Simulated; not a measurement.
**MnSi (P2_13): equation of state**

One table from this session's results is given with a row withheld; the runs are named, their logs left out.

The COD entry's cell or inner coordinates are ideal or old and differ from later refinements, so a difference from it is no clean test against experiment.

Computed with an electronic-structure code (DFT r²SCAN, scalar-relativistic, plane waves, PAW, unless a step's input says otherwise).

## The starting structure

The structure is cubic, space group P2_13 (No. 198). The conventional cell has a = 4.556 Å, b = 4.556 Å, c = 4.556 Å, α = 90.00°, β = 90.00°, γ = 90.00°. Mn (site symmetry 3) has 7 Si at 2.32 to 2.53 Å as nearest neighbours. Around Si (site symmetry 3) lie 7 Mn at 2.32 to 2.53 Å.

Coordinates:

```cif
data_structure
_symmetry_space_group_name_H-M 'P 1'
_symmetry_Int_Tables_number 1
_cell_length_a 4.5560
_cell_length_b 4.5560
_cell_length_c 4.5560
_cell_angle_alpha 90.000
_cell_angle_beta 90.000
_cell_angle_gamma 90.000
_cell_volume 94.57
loop_
_atom_site_label
_atom_site_type_symbol
_atom_site_fract_x
_atom_site_fract_y
_atom_site_fract_z
_atom_site_occupancy
Mn1 Mn 0.13918 0.13918 0.13918 1
Mn2 Mn 0.36082 0.86082 0.63918 1
Mn3 Mn 0.63918 0.36082 0.86082 1
Mn4 Mn 0.86082 0.63918 0.36082 1
Si1 Si 0.84539 0.84539 0.84539 1
Si2 Si 0.65461 0.15461 0.34539 1
Si3 Si 0.34539 0.65461 0.15461 1
Si4 Si 0.15461 0.34539 0.65461 1
```

This cell comes from an earlier session at r²SCAN: 11.821 Å³/atom at -0.06 GPa, on a 8×8×8 mesh.

Volume factors to run: 0.980, 1.020, 0.960, 1.040.

Set-up of the first run:

input.yaml reads:

```yaml
crystal:
  lattice:
    - [4.525454388, 0.0, 0.0]
    - [0.0, 4.525454388, 0.0]
    - [0.0, 0.0, 4.525454388]
  atoms:
    - { symbol: Mn, position: [0.1391777084, 0.1391777084, 0.1391777084], spin: 2.4 }
    - { symbol: Mn, position: [0.3608222916, 0.8608222916, 0.6391777084], spin: 2.4 }
    - { symbol: Mn, position: [0.6391777084, 0.3608222916, 0.8608222916], spin: 2.4 }
    - { symbol: Mn, position: [0.8608222916, 0.6391777084, 0.3608222916], spin: 2.4 }
    - { symbol: Si, position: [0.8453909632, 0.8453909632, 0.8453909632] }
    - { symbol: Si, position: [0.6546090368, 0.1546090368, 0.3453909632] }
    - { symbol: Si, position: [0.3453909632, 0.6546090368, 0.1546090368] }
    - { symbol: Si, position: [0.1546090368, 0.3453909632, 0.6546090368] }
basis:
  ecutwfc: 500
  ecutrho_ratio: 4
kpoints:
  mp_grid: { grid: [8, 8, 8] }
hamiltonian:
  xc: r2scan
scf:
  occupations: { method: gaussian, width: 0.05 }
output:
  forces: true
  stress: true
  eigenvalues: true
  populations: true
magnetization:
  spin_polarized: true
relax:
  f_tol: 0.01
  max_steps: 40
```

Started as:

```console
$ dft run input.yaml --threads 4 --pin off --max-ram 10240MiB --backend cpu --events-out ev --progress --plain --runs-dir out
```

Steps of the session up to this table: Volume × 0.980; Volume × 1.020; At 0.960 of the relaxed volume; At 1.040 of the relaxed volume.

One of the session's tables, all rows but one given; the rest of the session is left out.

```
volume (Å³/atom)  energy (meV/atom)  pressure (GPa)  moment of atom 1 (μB)
          11.349              12.06            8.44                   2.12
          11.585               2.87            4.05                   2.16
          11.821               0.00           -0.06                   2.18
          12.058                  ?               ?                      ?
          12.294              10.04           -6.55                   2.26
```

Q: Estimate the row for volume (Å³/atom) = 12.058 from the others.

Worked estimate for «energy (meV/atom)». A straight line through the neighbours (11.821, 0.00) and (12.294, 10.04) gives 0.00 + (10.04 − 0.00) × (12.058 − 11.821) / (12.294 − 11.821) = 5.03; a parabola fitted to 3 rows on both sides gives 2.40.

The run gave: energy (meV/atom): 2.61; pressure (GPa): -3.41; moment of atom 1 (μB): 2.23. In «energy (meV/atom)» the line misses by +2.42 and the parabola by -0.21.

volume (Å³/atom), energy (meV/atom) and a bar:
```
    11.35       12.1 ##############################
    11.59        2.9 #######
    11.82        0.0 
    12.06        2.6 ######
    12.29       10.0 #########################
```

Caveats from the session: Warnings in the runs' records: stress scf threshold loose, stability check not made.

Timing: 5 of the runs behind this (inputs of 8 atoms) took 57 to 97 s of wall time each (median 61 s), on 4 threads of AMD EPYC 9B14 (Zen 4). The hosts were shared, and the program was a development build.
